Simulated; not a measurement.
## CH5FOSSi, SMILES C[Si](O)(F)S: harmonic frequencies at the relaxed geometry, step by step

With the program through its Python package.

At the Python prompt:
```pycon
>>> from dataclasses import dataclass
>>> import itertools
>>> import dft as az
>>> from ase import Atoms
>>> from ase.data import atomic_numbers, covalent_radii
>>> from ase.thermochemistry import IdealGasThermo
>>> import numpy as np
>>> @dataclass(frozen=True)
... class RunConfig:
...     basis_set: str = "def2-SVP"
...     xc: str = "B3LYP"
...
>>> cfg = RunConfig()
>>> atoms = Atoms(["C", "Si", "O", "F", "S", "H", "H", "H", "H", "H"], positions=[
...     [-1.4125, -0.2118, 0.1249],
...     [0.3502, -0.0595, -0.1487],
...     [1.2228, -0.2852, 1.2071],
...     [0.877, -1.1868, -1.1806],
...     [0.8833, 1.835, -0.9707],
...     [-2.0107, -0.0123, -0.8246],
...     [-1.7861, 0.5947, 0.8223],
...     [-1.705, -1.1273, 0.5097],
...     [1.4657, -1.197, 1.4562],
...     [2.1984, 1.599, -0.9927],
... ])
>>> geometry = az.Crystal.molecule_from_ase(atoms)
>>> job = (
...     geometry.calculation()
...     .basis(gaussian=cfg.basis_set)
...     .functional(cfg.xc)
... )
>>> symbols = [site.symbol for site in geometry.cartesian_sites]
>>> start = np.array([site.position_ang for site in geometry.cartesian_sites], dtype=float)
>>> report = job.relax(force_tolerance=0.003).run().report

>>> end = np.array(report["positions_ang"])
>>> # pairs closer than 1.2 times the sum of covalent radii, before or after
>>> radius = [covalent_radii[atomic_numbers[s]] for s in symbols]
>>> span = lambda where, i, j: np.linalg.norm(where[i] - where[j])
>>> bonded = [(i, j) for i, j in itertools.combinations(range(len(symbols)), 2) if min(span(start, i, j), span(end, i, j)) < 1.2 * (radius[i] + radius[j])]
>>> print("pair        before    after (A)")
pair        before    after (A)
>>> for i, j in bonded:
...     print(f"{symbols[i]}{i}-{symbols[j]}{j}".ljust(10), f"{span(start, i, j):8.4f} {span(end, i, j):8.4f}")
...
C0-Si1       1.7903   1.8588
C0-H5        1.1398   1.1019
C0-H6        1.1298   1.1009
C0-H7        1.0353   1.1021
Si1-O2       1.6281   1.6587
Si1-F3       1.6165   1.6340
Si1-S4       2.1328   2.1384
O2-H8        0.9759   0.9653
S4-H9        1.3363   1.3533
>>> for first, second in list(itertools.combinations(bonded, 2)):
...     shared = set(first) & set(second)
...     if shared and symbols[(j := shared.pop())] != "H":
...         i, k = sorted((set(first) | set(second)) - {j})
...         u, v = end[i] - end[j], end[k] - end[j]
...         angle = np.degrees(np.arccos(np.clip(u @ v / np.linalg.norm(u) / np.linalg.norm(v), -1, 1)))
...         print(f"final angle {symbols[i]}{i}-{symbols[j]}{j}-{symbols[k]}{k}: {angle:.2f} deg")
...
final angle Si1-C0-H5: 110.77 deg
final angle Si1-C0-H6: 110.84 deg
final angle Si1-C0-H7: 110.50 deg
final angle C0-Si1-O2: 114.83 deg
final angle C0-Si1-F3: 107.62 deg
final angle C0-Si1-S4: 109.18 deg
final angle H5-C0-H6: 108.35 deg
final angle H5-C0-H7: 107.89 deg
final angle H6-C0-H7: 108.40 deg
final angle O2-Si1-F3: 105.90 deg
final angle O2-Si1-S4: 107.88 deg
final angle Si1-O2-H8: 116.76 deg
final angle F3-Si1-S4: 111.43 deg
final angle Si1-S4-H9: 93.73 deg
>>> # same settings at the minimum
>>> minimum = az.Crystal.molecule()
>>> for symbol, place in zip(symbols, end):
...     minimum = minimum.atom(symbol, place.tolist())
...
>>> vibrating = (
...     minimum.calculation()
...     .basis(gaussian=cfg.basis_set)
...     .functional(cfg.xc)
...     .phonons(temperatures=(200, 600, 100))
... )
>>> vib = vibrating.run().report["vibrations"]
>>> sums = vib["harmonic_sums"]
>>> modes = [m["omega_inv_cm"] for m in sums["modes_at_gamma"] if m["rigid_motion"] == "no"]
>>> for number, w in enumerate(modes, start=1):
...     print(f"mode {number:2d} {w:9.1f} 1/cm {w / 8065.544 * 1000:8.2f} meV")
...
mode  1     113.8 1/cm    14.11 meV
mode  2     134.2 1/cm    16.64 meV
mode  3     153.7 1/cm    19.06 meV
mode  4     176.9 1/cm    21.93 meV
mode  5     229.4 1/cm    28.44 meV
mode  6     256.2 1/cm    31.76 meV
mode  7     288.9 1/cm    35.82 meV
mode  8     324.4 1/cm    40.21 meV
mode  9     496.4 1/cm    61.54 meV
mode 10     682.0 1/cm    84.56 meV
mode 11     728.2 1/cm    90.28 meV
mode 12     775.6 1/cm    96.16 meV
mode 13     794.4 1/cm    98.49 meV
mode 14     807.1 1/cm   100.07 meV
mode 15     913.4 1/cm   113.25 meV
mode 16     940.7 1/cm   116.63 meV
mode 17    1283.1 1/cm   159.08 meV
mode 18    1427.5 1/cm   176.98 meV
mode 19    1431.1 1/cm   177.44 meV
mode 20    2676.3 1/cm   331.82 meV
mode 21    3036.4 1/cm   376.47 meV
mode 22    3126.4 1/cm   387.63 meV
mode 23    3136.5 1/cm   388.88 meV
mode 24    3864.0 1/cm   479.08 meV
>>> print("imaginary modes:", sum(w < 0 for w in modes), " zero-point energy:", round(sums["zero_point_energy_ev"], 4), "eV")
imaginary modes: 0  zero-point energy: 1.7232 eV
>>> # rigid rotor and ideal gas, symmetry number taken as one
>>> gas = IdealGasThermo(vib_energies=[w / 8065.544 for w in modes if w > 0], geometry="linear" if len(modes) == 3 * len(symbols) - 5 else "nonlinear",
...                      atoms=Atoms(symbols, positions=end), symmetrynumber=1, spin=0.0)
>>> print(f"H(298 K) - E = {gas.get_enthalpy(298.15, verbose=False):.4f} eV")
H(298 K) - E = 1.9687 eV
>>> print(f"S(298 K, 1 bar) = {96485.33 * gas.get_entropy(298.15, 1e5, verbose=False):.1f} J/(mol K) with symmetry number 1")
S(298 K, 1 bar) = 364.1 J/(mol K) with symmetry number 1
>>> # all hydrogen replaced by deuterium
>>> heavier = vibrating.phonons(masses={"H": 2.014102}).run().report["vibrations"]["harmonic_sums"]
>>> print("deuterated (1/cm):", " ".join(f"{m['omega_inv_cm']:.0f}" for m in heavier["modes_at_gamma"] if m["rigid_motion"] == "no"))
deuterated (1/cm): 88 100 112 162 193 240 265 305 466 524 593 624 642 697 873 918 1028 1030 1033 1921 2182 2315 2323 2814
>>> print("zero-point energy falls by", round(sums["zero_point_energy_ev"] - heavier["zero_point_energy_ev"], 4), "eV")
zero-point energy falls by 0.3935 eV
```

The frequencies are harmonic and unscaled, in a modest basis. The result belongs to the one conformer reached from this start, and soft torsions count as harmonic oscillators. b3lyp holds the VWN-RPA fit, as in Gaussian; the form of ORCA and Turbomole is b3lyp5. The entropy takes a symmetry number of 1; a symmetric molecule's is lower by R ln(sigma). Timing: 4.6 min on 1 thread of Intel(R) Xeon(R) Platinum 8488C (Sapphire Rapids), with other jobs on the host, peak memory 0.36 GiB.

(Lines on the test bed's own set-up are left out of the output.)
